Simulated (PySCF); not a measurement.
# C2H3LaN (La(MeCN)3+): the cost of one run

Computed with PySCF 2.14.0. Level: PBE0, La lcecp-1-SVP with ECP46, N def2-SVP, C def2-SVP, H def2-SVP; scalar-relativistic core potentials, no spin–orbit coupling.

1 further run of the same task is left out (for a known fault of the program).

**1. The system as given**

7 atoms, charge 3, spin multiplicity 1.

Bond lengths: La1–N2 2.620 Å, N2–C3 1.160 Å, C3–C4 1.460 Å, C4–H5 1.090 Å, C4–H6 1.090 Å, C4–H7 1.090 Å. Angles: La1–N2–C3 180.0°, N2–C3–C4 180.0°, C3–C4–H5 109.5°, C3–C4–H6 109.5°, C3–C4–H7 109.5°, H5–C4–H6 109.5°, H5–C4–H7 109.5°, H6–C4–H7 109.5°.

As a file:

```xyz
7

La    0.0000    0.0000    0.0000
N     0.0000    0.0000    2.6200
C     0.0000    0.0000    3.7800
C     0.0000    0.0000    5.2400
H    -1.0277    0.0000    5.6033
H     0.5138   -0.8900    5.6033
H     0.5138    0.8900    5.6033
```

Formal oxidation states: La +3. The 4f shell is empty and lies in the core potential.

**2. SCF at the start, singlet**

Input file run.py (the lines that set the calculation):

```python
mol = gto.M(atom='''
La     0.00000     0.00000     0.00000
N      0.00000     0.00000     2.62000
C      0.00000     0.00000     3.78000
C      0.00000     0.00000     5.24000
H     -1.02770     0.00000     5.60330
H      0.51380    -0.89000     5.60330
H      0.51380     0.89000     5.60330''',
    basis={'La': 'lcecp-1-SVP', 'N': 'def2-SVP', 'C': 'def2-SVP', 'H': 'def2-SVP'},
    ecp={'La': 'lcecp-1-SVP'},
    charge=3, spin=0)
mf = dft.RKS(mol, xc='PBE0')
mf.grids.atom_grid = (50, 194)  # f atoms: unpruned, at least (60, 302)
mf = mf.density_fit()  # fitting sets: La AutoAux, N def2-universal-JKFIT, C def2-universal-JKFIT, H def2-universal-JKFIT
mf.conv_tol = 1e-08; mf.max_cycle = 55
mf.kernel(dm0)  # dm0: free metal ions and neutral atoms
```

Launch:

```
$ OMP_NUM_THREADS=2 python run.py
```

Q: Estimate wall time and peak memory on 2 threads of AMD EPYC 7R43 (Zen 3), shared host.

About 3.5 s, with a peak of 0.51 GiB.
